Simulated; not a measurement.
# NdTe2: one candidate of a structure search, part 2 of 2

Aim: relax a trial structure of NdTe2 and see where it ends.

DFT PBE, scalar-relativistic, plane waves, PAW; 4f electrons in the core of a trivalent norm-conserving potential. Earlier steps stand in the parts before.

**4. Final relaxation**

The end of the coarse run is made exact in the group found at a tolerance of 0.06 Å and reduced to its primitive cell.

Input file input.yaml:

```yaml
crystal:
  lattice:
    - [3.4021287165, 0.0, 0.0]
    - [-1.7010643583, 2.9463298955, 0.0]
    - [0.0, 0.0, 10.8009695195]
  atoms:
    - { symbol: Nd, position: [0.0, 0.0, 0.0] }
    - { symbol: Te, position: [0.0, 0.0, 0.2927985957] }
    - { symbol: Te, position: [0.0, 0.0, 0.7072014043] }
basis:
  ecutwfc: 660
kpoints:
  mp_grid: { grid: [18, 18, 6] }
hamiltonian:
  xc: pbe
  pseudopotentials:
    kind: paw
    paw: { Nd: "pseudopotentials/pbe/nc/lanthanide_3plus/Nd.nc.paw" }
scf:
  occupations: { method: gaussian, width: 0.1 }
output:
  forces: true
  stress: true
  eigenvalues: true
relax:
  adjacent_minimum: "off"
  f_tol: 0.01
  max_steps: 80
  cell: { stress_tol: 0.05 }
```

The run is started by

```bash
> dft run input.yaml --threads 1 --pin off --max-ram 2560MiB --backend cpu --events-out ev --progress --plain --runs-dir out
```

The log of the run:

```text
Warning: RAYON_NUM_THREADS=1 ignored (pool sized by the plan → 1); use --threads N
Nd: read from a norm-conserving record beside PAW files; such a site has no one-centre terms, and under a hybrid no exact exchange with its core (scaled_semilocal), whatever hamiltonian.pseudopotentials.frozen_core_exchange says
Engine: dft, aarch64-unknown-linux-gnu
Pseudopotentials: kind: paw
Pseudopotential: Nd, nc, valence charge 11, recommended cutoff 653.07327 eV (normal), <dir>
Pseudopotential: Te, paw, valence charge 16, recommended cutoff 420 eV (normal), Te.paw
Functional definition: PBE
  parameter kappa = 0.804
  parameter beta = 0.06672455060314922
  exchange = pbe_x(kappa = kappa, mu = beta*pi^2/3)
  correlation = pbe_c(beta = beta)
Crystal: 3 atoms, lattice volume = 108.267 Å³
Basis set: ecut = 660 eV, 4167 PW (Γ), exchange–correlation on 60×60×192 points (8 copies of the dense FFT grid, shifted against one another)
Bands: 26, of which v1, the nominal top of the filled ones, is band 22 counted from 1 (21 counted from 0)
Symmetry: 24 space group operations
Space group: P6/mmm (ITA 191), of the structure as read, at distance tolerance 4.8e-5 Å
k-points: 148 of 1944
Non-local potential: Nd, projectors of the file, l = 0: 2, l = 1: 2, l = 2: 2, l = 3: 1
Non-local potential: Te, projectors of the file, l = 0: 2, l = 1: 2, l = 2: 2, l = 3: 2
PAW form: soft (Blöchl's): semilocal exchange-correlation on the pseudo side does not see the compensation charge
PAW one-centre angular grid: Te, 590 points (default); XC on 64 Gauss nodes
Initial density: superposition of atomic densities (chi_scale 0.1, normalization cell, long waves 24 % of neutral atoms (reshape's long-wave potential 1.24 eV rms, cloud 3.39 Å wide))
Initial wavefunctions: pseudopotential atomic-orbital guess
Functional: x = pbe(κ = 0.804, μ = 0.2195149727645171), c = pbe(β = 0.06672455060314922)
SCF iter   1: F=—  HF=-15022.889402 eV  |F-HF|=—  |Δ(HF+E_count)|=         —  Δρ=1.49e-1  dr2=3.46e2  ethr=3.10e-3  ⟨swp⟩=6.6  Hψ=18256  notcnv=0
preconditioner: auto → LDOS  [metal: Δε(μ)=0.001 eV  Ē_g=5.651 eV  σ=0.100 eV  W_gap=0.01  n_scr=26 (ndim 8)  ℏωp=13.8 eV  f_vac=0.076  D(μ)=2.99/eV (n_scr^D=24)  β→1.0]
SCF iter   2: F=—  HF=-15007.699978 eV  |F-HF|=—  |Δ(HF+E_count)|=    1.52e1  Δρ=1.06e-1  dr2=9.19e1  ethr=3.10e-3  ⟨swp⟩=7.5  Hψ=15773  notcnv=0  defer=26
SCF iter   3: F=—  HF=-14999.964721 eV  |F-HF|=—  |Δ(HF+E_count)|=    7.74e0  Δρ=3.39e-2  dr2=2.56e0  ethr=3.10e-3  ⟨swp⟩=5.7  Hψ=12976  notcnv=0  defer=32
SCF iter   4: F=—  HF=-14999.834195 eV  |F-HF|=—  |Δ(HF+E_count)|=   1.31e-1  Δρ=1.09e-2  dr2=1.20e-1  ethr=3.10e-3  ⟨swp⟩=2.6  Hψ=7004  notcnv=0  defer=65
SCF iter   5: F=—  HF=-14999.865872 eV  |F-HF|=—  |Δ(HF+E_count)|=   3.17e-2  Δρ=3.27e-3  dr2=8.16e-3  ethr=2.79e-4  ⟨swp⟩=2.3  Hψ=7374  notcnv=0  defer=64
SCF iter   6: F=—  HF=-14999.871526 eV  |F-HF|=—  |Δ(HF+E_count)|=   5.65e-3  Δρ=1.01e-3  dr2=2.17e-3  ethr=1.90e-5  ⟨swp⟩=2.1  Hψ=7079  notcnv=0  defer=64
SCF iter   7: F=—  HF=-14999.871825 eV  |F-HF|=—  |Δ(HF+E_count)|=   2.99e-4  Δρ=2.38e-4  dr2=8.79e-5  ethr=5.05e-6  ⟨swp⟩=2.4  Hψ=5427  notcnv=0  defer=64
SCF iter   8: F=—  HF=-14999.871791 eV  |F-HF|=—  |Δ(HF+E_count)|=   3.36e-5  Δρ=6.71e-5  dr2=1.82e-5  ethr=2.04e-7  ⟨swp⟩=2.1  Hψ=6245  notcnv=0  defer=64
SCF iter   9: F=—  HF=-14999.871789 eV  |F-HF|=—  |Δ(HF+E_count)|=   1.79e-6  Δρ=2.13e-5  dr2=6.58e-7  ethr=4.23e-8  ⟨swp⟩=2.9  Hψ=7078  notcnv=0  defer=64
SCF iter  10: F=-14999.871789 eV  HF=-14999.871789 eV  |F-HF|=1.51e-8  |Δ(HF+E_count)|=   3.16e-8  Δρ=5.41e-6  dr2=3.73e-8  ethr=2.33e-10  ⟨swp⟩=10.2  Hψ=23292  notcnv=0
SCF 1 converged in 10 iterations: F = -14999.871789 eV  dr2 = 3.73e-8
relax step   1: F+E_penalty+E_count = -14999.87178919 eV  Δ(F+E_penalty+E_count) = +0.000e0 eV  max|allowed force component| = 6.308e-2 eV/Å  Δτ_max = 0.0000 Å  P = +0.301 GPa  Ω = 108.267 Å³  (10 SCF iters, dr2 threshold 1.00e-7 eV, accepted)
Crystal: 3 atoms, lattice volume = 110.207 Å³
Basis set: ecut = 660 eV, 4215 PW (Γ), exchange–correlation on 60×60×192 points (8 copies of the dense FFT grid, shifted against one another)
Initial density: handed on by an earlier stage of this run
Initial wavefunctions: those handed on with the density
iter 1 solved again at ethr=9.87e-4 eV; its pass at ethr=3.10e-3 eV (dr2=4.24e-1 eV) is discarded
SCF iter   1: F=—  HF=-14999.912295 eV  |F-HF|=—  |Δ(HF+E_count)|=         —  Δρ=5.56e-3  dr2=4.22e-1  ethr=9.87e-4  ⟨swp⟩=1.0  Hψ=21523  notcnv=0
preconditioner: auto → LDOS  [metal: Δε(μ)=0.005 eV  Ē_g=6.139 eV  σ=0.100 eV  W_gap=0.03  n_scr=26 (ndim 8)  ℏωp=13.7 eV  f_vac=0.098  D(μ)=2.18/eV (n_scr^D=6)  β→1.0]
SCF iter   2: F=—  HF=-14999.902895 eV  |F-HF|=—  |Δ(HF+E_count)|=   9.40e-3  Δρ=5.75e-3  dr2=2.56e-1  ethr=9.81e-4  ⟨swp⟩=3.8  Hψ=8042  notcnv=0  defer=4
SCF iter   3: F=—  HF=-14999.876222 eV  |F-HF|=—  |Δ(HF+E_count)|=   2.67e-2  Δρ=9.21e-4  dr2=2.47e-3  ethr=5.96e-4  ⟨swp⟩=2.3  Hψ=5343  notcnv=0  defer=35
SCF iter   4: F=—  HF=-14999.876008 eV  |F-HF|=—  |Δ(HF+E_count)|=   2.15e-4  Δρ=3.03e-4  dr2=1.32e-4  ethr=5.74e-6  ⟨swp⟩=2.7  Hψ=6029  notcnv=0  defer=36
SCF iter   5: F=—  HF=-14999.875946 eV  |F-HF|=—  |Δ(HF+E_count)|=   6.23e-5  Δρ=8.79e-5  dr2=1.13e-5  ethr=3.07e-7  ⟨swp⟩=3.0  Hψ=7675  notcnv=0  defer=36
SCF iter   6: F=—  HF=-14999.875947 eV  |F-HF|=—  |Δ(HF+E_count)|=   1.44e-6  Δρ=2.98e-5  dr2=5.54e-6  ethr=2.62e-8  ⟨swp⟩=2.6  Hψ=6309  notcnv=0  defer=36
SCF iter   7: F=-14999.875946 eV  HF=-14999.875946 eV  |F-HF|=1.19e-7  |Δ(HF+E_count)|=   4.80e-7  Δρ=8.82e-6  dr2=1.82e-7  ethr=6.98e-10  ⟨swp⟩=6.8  Hψ=19680  notcnv=0
the search or the solves at the SCF's close seem to have found levels that the self-consistency loop had missed (the run counts 1). By its estimate they hold under 1e-12 electrons; where the run keeps them, the occupations were computed again with them
SCF 2 converged in 7 iterations: F = -14999.875946 eV  dr2 = 1.82e-7
relax step   2: F+E_penalty+E_count = -14999.87594636 eV  Δ(F+E_penalty+E_count) = -4.157e-3 eV  max|allowed force component| = 7.858e-2 eV/Å  Δτ_max = 0.0595 Å  P = +0.536 GPa  Ω = 110.207 Å³  energy of the carried Pulay correction = -1.840e-5 eV  (7 SCF iters, dr2 threshold 3.00e-7 eV, accepted)
Crystal: 3 atoms, lattice volume = 112.230 Å³
Basis set: ecut = 660 eV, 4311 PW (Γ), exchange–correlation on 60×60×192 points (8 copies of the dense FFT grid, shifted against one another)
iter 1 solved again at ethr=5.10e-4 eV; its pass at ethr=3.10e-3 eV (dr2=2.19e-1 eV) is discarded
SCF iter   1: F=—  HF=-14999.895493 eV  |F-HF|=—  |Δ(HF+E_count)|=         —  Δρ=3.57e-3  dr2=2.19e-1  ethr=5.10e-4  ⟨swp⟩=1.0  Hψ=21370  notcnv=0
preconditioner: auto → LDOS  [metal: Δε(μ)=0.021 eV  Ē_g=6.047 eV  σ=0.100 eV  W_gap=0.12  n_scr=26 (ndim 8)  ℏωp=13.6 eV  f_vac=0.098  D(μ)=2.34/eV (n_scr^D=6)  β→1.0]
SCF iter   2: F=—  HF=-14999.883649 eV  |F-HF|=—  |Δ(HF+E_count)|=   1.18e-2  Δρ=2.34e-3  dr2=7.50e-2  ethr=5.09e-4  ⟨swp⟩=2.1  Hψ=5088  notcnv=0  defer=1
SCF iter   3: F=—  HF=-14999.879124 eV  |F-HF|=—  |Δ(HF+E_count)|=   4.53e-3  Δρ=6.19e-4  dr2=2.97e-3  ethr=1.74e-4  ⟨swp⟩=1.4  Hψ=4810  notcnv=0  defer=1
SCF iter   4: F=—  HF=-14999.878884 eV  |F-HF|=—  |Δ(HF+E_count)|=   2.40e-4  Δρ=2.09e-4  dr2=1.26e-4  ethr=6.90e-6  ⟨swp⟩=2.0  Hψ=4607  notcnv=0  defer=1
SCF iter   5: F=—  HF=-14999.878820 eV  |F-HF|=—  |Δ(HF+E_count)|=   6.42e-5  Δρ=6.58e-5  dr2=1.41e-5  ethr=2.93e-7  ⟨swp⟩=2.0  Hψ=6304  notcnv=0  defer=1
SCF iter   6: F=—  HF=-14999.878819 eV  |F-HF|=—  |Δ(HF+E_count)|=   1.81e-7  Δρ=1.92e-5  dr2=6.12e-7  ethr=3.29e-8  ⟨swp⟩=2.5  Hψ=6352  notcnv=0  defer=1
SCF iter   7: F=-14999.878819 eV  HF=-14999.878819 eV  |F-HF|=9.22e-9  |Δ(HF+E_count)|=   6.52e-8  Δρ=5.87e-6  dr2=4.20e-8  ethr=6.98e-10  ⟨swp⟩=7.4  Hψ=18263  notcnv=0
SCF 3 converged in 7 iterations: F = -14999.878819 eV  dr2 = 4.20e-8
relax step   3: F+E_penalty+E_count = -14999.87881943 eV  Δ(F+E_penalty+E_count) = -2.873e-3 eV  max|allowed force component| = 1.161e-2 eV/Å  Δτ_max = 0.0046 Å  P = -0.065 GPa  Ω = 112.230 Å³  energy of the carried Pulay correction = -3.725e-5 eV  (7 SCF iters, dr2 threshold 3.00e-7 eV, accepted)
[... 10 lines left out ...]
relax step   4: F+E_penalty+E_count = -14999.87922035 eV  Δ(F+E_penalty+E_count) = -4.009e-4 eV  max|allowed force component| = 1.810e-4 eV/Å  Δτ_max = 0.0122 Å  P = +0.011 GPa  Ω = 112.348 Å³  energy of the carried Pulay correction = -3.834e-5 eV  (6 SCF iters, dr2 threshold 3.03e-8 eV, accepted)
[... 12 lines left out ...]
relax step   5: F+E_penalty+E_count = -14999.87961870 eV  Δ(F+E_penalty+E_count) = -3.983e-4 eV  max|allowed force component| = 1.855e-3 eV/Å  Δτ_max = 0.0222 Å  P = +0.005 GPa  Ω = 113.110 Å³  energy of the carried Pulay correction = -4.534e-5 eV  (7 SCF iters, dr2 threshold 2.53e-8 eV, accepted)
[... 15 lines left out ...]
relax step   6: F+E_penalty+E_count = -14999.87976949 eV  Δ(F+E_penalty+E_count) = -1.508e-4 eV  max|allowed force component| = 5.869e-4 eV/Å  Δτ_max = 0.0232 Å  P = +0.008 GPa  Ω = 113.937 Å³  energy of the carried Pulay correction = -5.289e-5 eV  (10 SCF iters, accepted)
[... 14 lines left out ...]
relax step   7: F+E_penalty+E_count = -14999.87977933 eV  Δ(F+E_penalty+E_count) = -9.841e-6 eV  max|allowed force component| = 3.382e-4 eV/Å  Δτ_max = 0.0072 Å  P = +0.003 GPa  Ω = 114.219 Å³  energy of the carried Pulay correction = -5.545e-5 eV  (9 SCF iters, accepted)
Initial wavefunctions: pseudopotential atomic-orbital guess (no wavefunctions were taken with the density)
iter 1 solved again at ethr=6.96e-8 eV; its pass at ethr=3.10e-3 eV (dr2=2.99e-5 eV) is discarded
SCF iter   1: F=—  HF=-14999.879842 eV  |F-HF|=—  |Δ(HF+E_count)|=         —  Δρ=2.78e-5  dr2=1.79e-8  ethr=6.96e-8  ⟨swp⟩=4.1  Hψ=30396  notcnv=0
preconditioner: auto → LDOS  [metal: Δε(μ)=0.015 eV  Ē_g=5.980 eV  σ=0.100 eV  W_gap=0.09  n_scr=26 (ndim 8)  ℏωp=13.5 eV  f_vac=0.119  D(μ)=2.93/eV (n_scr^D=12)  β→1.0]
SCF iter   2: F=—  HF=-14999.879836 eV  |F-HF|=—  |Δ(HF+E_count)|=   6.39e-6  Δρ=1.09e-6  dr2=1.58e-9  ethr=4.15e-11  ⟨swp⟩=3.3  Hψ=9327  notcnv=0
SCF iter   3: F=—  HF=-14999.879836 eV  |F-HF|=—  |Δ(HF+E_count)|=  2.91e-10  Δρ=3.80e-7  dr2=8.83e-10  ethr=3.67e-12  ⟨swp⟩=2.5  Hψ=7004  notcnv=0
SCF iter   4: F=—  HF=-14999.879836 eV  |F-HF|=—  |Δ(HF+E_count)|=  2.04e-10  Δρ=9.88e-8  dr2=5.96e-11  ethr=2.05e-12  ⟨swp⟩=2.4  Hψ=5298  notcnv=0
SCF iter   5: F=-14999.879836 eV  HF=-14999.879836 eV  |F-HF|=2.36e-11  |Δ(HF+E_count)|=  9.82e-11  Δρ=6.62e-8  dr2=9.27e-12  ethr=1.00e-12  ⟨swp⟩=7.4  Hψ=19860  notcnv=0
SCF 8 converged in 5 iterations: F = -14999.879836 eV  dr2 = 9.27e-12
relax step   8: F+E_penalty+E_count = -14999.87983560 eV  Δ(F+E_penalty+E_count) = -5.627e-5 eV  max|allowed force component| = 3.339e-4 eV/Å  Δτ_max = 0.0000 Å  P = +0.003 GPa  Ω = 114.219 Å³  stress off target by 6.44e-3 GPa  SCF on the basis re-selected at this cell (its energy is not comparable with the rows above)  (5 SCF iters)
basis re-selected at this cell: Δ(F+E_penalty+E_count) = -5.627e-5 eV, ΔP = +0.000 GPa vs the last step (what re-selecting the basis moved, of the pressure what is left beyond the Pulay correction that the steps carried, after the strain that the cell walked since its last selection, with what the two solves' SCF thresholds leave and, on support functions, any second-order correction that the steps lacked; it is no measure of the basis error at this ecutwfc). This SCF's stress stands 6.44e-3 GPa from its target on what of the cell is left free (relax.cell.stress_tol is 5.00e-2 GPa) and its largest allowed force component is 3.34e-4 eV/Å (relax.f_tol is 1.00e-2 eV/Å): within both
SCF converged after 5 iterations
Free energy (F): -14999.879836 eV
Harris-Foulkes:  -14999.879836 eV  (|F-HF|=2.36e-11)
Internal energy: -14999.865203 eV  (E = F + TS)
E sigma→0 (E₀):  -14999.872519 eV
Entropy (-TS):   -0.014632 eV (-4.877 meV/atom)
Fermi energy:    7.820184 eV
--- Per-component energies (eV) ---
  E_band       = -657.410697
  E_kinetic    = 600.880715
  E_local      = -3641.834802  (includes V_loc(G=0)·N_el)
  E_nonlocal   = -568.534419
  E_hartree    = 2048.956646
  E_xc         = -502.006879
  E_vxc        = -386.604847  (∫ρ·V_xc dr)
  E_paw        = -9324.148289  (= ΣΔE_a)
  E_vpaw       = -759.230654  (= ΣTr[D̂ρ^β])
  E_aug_tail   = 0.000073  (compensation charges beyond the density's cutoff)
  E_ewald      = -3613.178248
  E_smearing   = -0.014632  (= −TS)
  E_closure    = 0.000000  (closes the sum)
  Σ components = -14999.879836   (vs F -14999.879836, Δ=0.00e0)
--- Forces (eV/Å), atoms counted from 1 ---
  atom   1  Nd     0.00000000     0.00000000     0.00000000
  atom   2  Te     0.00000000     0.00000000     0.00033391
  atom   3  Te    -0.00000000    -0.00000000    -0.00033391
  max |Σ_I F_I| component: 3.61e-20 eV/Å
--- Stress (GPa, compression-positive) ---
        0.001288      -0.000000      -0.000000
        0.000000       0.001288       0.000000
       -0.000000       0.000000       0.006440
  P = ⅓ Tr σ = 0.0030 GPa (0.030 kbar)
--- Band table (eV; the first three rows and the last of 148) ---
  k-point 0: bands = ["-30.3202", "-29.1380", "-29.1380", "-29.1380", "-29.1380", "-28.9545", "-28.9545", "-28.9545", "-28.9545", "-28.9186", "-28.9171", "-11.5059", "-10.7604", "-10.7604", "-4.4284", "-4.2555", "3.7123", "5.0573", "5.6430", "9.5115", "9.5115", "10.2068", "10.2068", "10.4325", "10.4325", "10.4717"]
  k-point 1: bands = ["-30.3202", "-29.1380", "-29.1380", "-29.1380", "-29.1380", "-28.9545", "-28.9545", "-28.9545", "-28.9545", "-28.9186", "-28.9170", "-11.5059", "-10.7604", "-10.7604", "-4.4222", "-4.2623", "3.7592", "4.9574", "5.6721", "9.5115", "9.5115", "10.2026", "10.2026", "10.4377", "10.4377", "10.6258"]
  k-point 2: bands = ["-30.3202", "-29.1380", "-29.1380", "-29.1380", "-29.1380", "-28.9545", "-28.9545", "-28.9545", "-28.9545", "-28.9187", "-28.9170", "-11.5059", "-10.7604", "-10.7604", "-4.4079", "-4.2779", "3.8751", "4.7542", "5.7133", "9.5115", "9.5115", "10.1947", "10.1947", "10.4477", "10.4477", "11.0417"]
  k-point 147: bands = ["-30.1241", "-29.1237", "-29.1237", "-29.1237", "-29.1237", "-28.9612", "-28.9612", "-28.9611", "-28.9611", "-28.9028", "-28.9009", "-11.7332", "-11.7332", "-11.2336", "-1.9386", "-1.8237", "4.4181", "4.4181", "4.5869", "4.5869", "6.4612", "7.1850", "8.7463", "8.7463", "8.9100", "8.9100"]
--- Relaxed structure (7 steps of the walk, 7 accepted, 1 SCFs on fresh bases) ---
  F+E_penalty+E_count = -14999.87983560 eV   max|allowed force component| = 3.339e-4 eV/Å   (the final SCF, on the basis selected at the relaxed cell)
  cell:  # Å, volume = 114.2192 Å³
    - [3.4394993982867152, 2.9184482657890506e-11, 3.895147841906729e-33]
    - [-1.719749699168632, 2.9786938552029936, -2.5825474706465036e-33]
    - [1.236619088217661e-32, -3.200661169504535e-33, 11.148540613083517]
  atoms:
    - { symbol: Nd, position: [2.1271935796646103e-34, 9.589442041741383e-36, 2.1414416830451478e-19] }
    - { symbol: Te, position: [-6.064808082672788e-34, -1.0241978034948456e-35, 0.281717795446397] }
    - { symbol: Te, position: [3.937614503008187e-34, 6.5253599320708386e-37, 0.7182822045536029] }
```

It took 6.3 min on 1 thread of Arm Neoverse V1, shared host; peak memory 0.85 GiB.

Relaxation path:

| step | energy from step 1 (eV/cell) | largest force component (eV/Å) | pressure (GPa) | volume (Å³) |
| --- | --- | --- | --- | --- |
| 1 | 0.0000 | 0.0631 | 0.30 | 108.27 |
| 2 | -0.0042 | 0.0786 | 0.54 | 110.21 |
| 3 | -0.0070 | 0.0116 | -0.06 | 112.23 |
| 4 | -0.0074 | 0.0002 | 0.01 | 112.35 |
| 5 | -0.0078 | 0.0019 | 0.01 | 113.11 |
| 6 | -0.0080 | 0.0006 | 0.01 | 113.94 |
| 7 | -0.0080 | 0.0003 | 0.00 | 114.22 |
| 8 | -0.0080 | 0.0003 | 0.00 | 114.22 |

Step 1 is the start. Step 8 repeats the geometry before it on a plane-wave basis chosen anew for that cell, so its energy need not be comparable with the rows above.

|  | before | after | change |
| --- | --- | --- | --- |
| a (Å) | 3.402 | 3.439 | +1.1 % |
| b (Å) | 3.402 | 3.439 | +1.1 % |
| c (Å) | 10.801 | 11.149 | +3.2 % |
| volume (Å³/atom) | 36.09 | 38.07 | +5.5 % |
| shortest distance (Å) | 3.163 | 3.141 | -0.7 % |
| space group (0.01 Å) | P6/mmm | P6/mmm | same |

The run keeps the 24 symmetry operations of the start, so it could not have lowered the symmetry.

**5. Variant: dr2_threshold 1.0e-08, ecutwfc left out**

Input file input.yaml:

```yaml
crystal:
  lattice:
    - [3.4394993983, 0.0, 0.0]
    - [-1.7197496992, 2.9786938552, 0.0]
    - [0.0, 0.0, 11.1485406131]
  atoms:
    - { symbol: Nd, position: [0.0, 0.0, 0.0] }
    - { symbol: Te, position: [0.0, 0.0, 0.2817177954] }
    - { symbol: Te, position: [0.0, 0.0, 0.7182822046] }
kpoints:
  mp_grid: { grid: [18, 18, 6] }
hamiltonian:
  xc: pbe
  pseudopotentials:
    kind: paw
    paw: { Nd: "pseudopotentials/pbe/nc/lanthanide_3plus/Nd.nc.paw" }
scf:
  occupations: { method: gaussian, width: 0.1 }
  convergence: { dr2_threshold: 1.0e-08 }
output:
  forces: true
  eigenvalues: true
  stress: true
```

The run is started by

```bash
> dft run input.yaml --threads 1 --pin off --max-ram 2560MiB --backend cpu --events-out ev --progress --plain --runs-dir out
```

The log of the run (excerpt; [...] marks lines left out):

```text
Warning: output.stress: scf.convergence.dr2_threshold = 1e-8 eV is looser than the 3e-10 eV advised for a printed stress (1e-10 eV for each atom of the cell: 3). What an SCF threshold leaves in a stress goes as its square root, and in the free energy as the threshold itself, and one [...]
Warning: RAYON_NUM_THREADS=1 ignored (pool sized by the plan → 1); use --threads N
Nd: read from a norm-conserving record beside PAW files; such a site has no one-centre terms, and under a hybrid no exact exchange with its core (scaled_semilocal), whatever hamiltonian.pseudopotentials.frozen_core_exchange says
[...]
Pseudopotentials: kind: paw
Pseudopotential: Nd, nc, valence charge 11, recommended cutoff 653.07327 eV (normal), <dir>
Pseudopotential: Te, paw, valence charge 16, recommended cutoff 420 eV (normal), Te.paw
Functional definition: PBE
[...]
Crystal: 3 atoms, lattice volume = 114.219 Å³
Basis set: ecut = 653.07327 eV, 4301 PW (Γ), exchange–correlation on 60×60×192 points (8 copies of the dense FFT grid, shifted against one another)
[...]
Symmetry: 24 space group operations
Space group: P6/mmm (ITA 191), of the structure as read, at distance tolerance 4.9e-5 Å
k-points: 148 of 1944
[...]
SCF iter   1: F=—  HF=-15020.870058 eV  |F-HF|=—  |Δ(HF+E_count)|=         —  Δρ=1.40e-1  dr2=3.18e2  ethr=3.10e-3  ⟨swp⟩=6.7  Hψ=18286  notcnv=0
[...]
SCF iter  11: F=-14999.879820 eV  HF=-14999.879820 eV  |F-HF|=2.68e-9  |Δ(HF+E_count)|=   1.25e-9  Δρ=8.80e-7  dr2=3.46e-9  ethr=2.33e-11  ⟨swp⟩=9.0  Hψ=21346  notcnv=0
[...]
SCF converged after 11 iterations
Free energy (F): -14999.879820 eV
[...]
E sigma→0 (E₀):  -14999.872504 eV
Entropy (-TS):   -0.014632 eV (-4.877 meV/atom)
Fermi energy:    7.820181 eV
[...]
--- Forces (eV/Å), atoms counted from 1 ---
  atom   1  Nd    -0.00000000    -0.00000000     0.00000000
  atom   2  Te    -0.00000000     0.00000000     0.00030876
  atom   3  Te     0.00000000     0.00000000    -0.00030876
[...]
--- Stress (GPa, compression-positive) ---
        0.001415       0.000000       0.000000
        0.000000       0.001415       0.000000
        0.000000       0.000000       0.006522
  P = ⅓ Tr σ = 0.0031 GPa (0.031 kbar)
--- Band table (eV; the first three rows and the last of 148) ---
[... band rows left out ...]
[...]
```

Run time: 58 s. Hardware: 1 thread of Arm Neoverse V1, shared host; peak memory 0.79 GiB.

| run | ending | energy change | pressure (GPa) | gap (eV) | force (eV/Å) | cycles | time |
| --- | --- | --- | --- | --- | --- | --- | --- |
| step 4 | converged | 0 | 0.0 | 0.00 | 0.00 | - | 6.3 min |
| variant | converged | 0.0 meV/atom | 0.0 | 0.00 | 0.00 | 11 | 58 s |

Changing the convergence setting and cutoff leaves the energy as it was (0.0 meV/atom).

**6. What came out**

This closing draws on all 2 parts. Changes of volume or cell count from the first structure of part 1.

| quantity | value |
| --- | --- |
| symmetry at the end (tolerance 0.05 Å) | space group P6/mmm (No. 191) |
| conventional cell | a = 3.439 Å, b = 3.439 Å, c = 11.149 Å, α = 90.00°, β = 90.00°, γ = 120.00° |
| volume | 38.07 Å³/atom |
| energy over the elements | +0.01 eV/atom |
| gap on the mesh | none (metal) |

In words: The space group P6/mmm (No. 191) is kept, and the volume per atom grows by 6.1 % from the first guess. The formation energy of this structure is too near zero to say whether it is bound against the elements. No finished test with a distortion of lower symmetry is shown, so the end may be a saddle point. The runs treat Nd, Te without spin-orbit coupling. Layers here are held mostly by dispersion, which this level lacks, so their spacing and the stiffness across them are unreliable there. The lanthanide's 4f electrons sit in the core of its potential, so it is trivalent by construction and shows no f bands or moments.

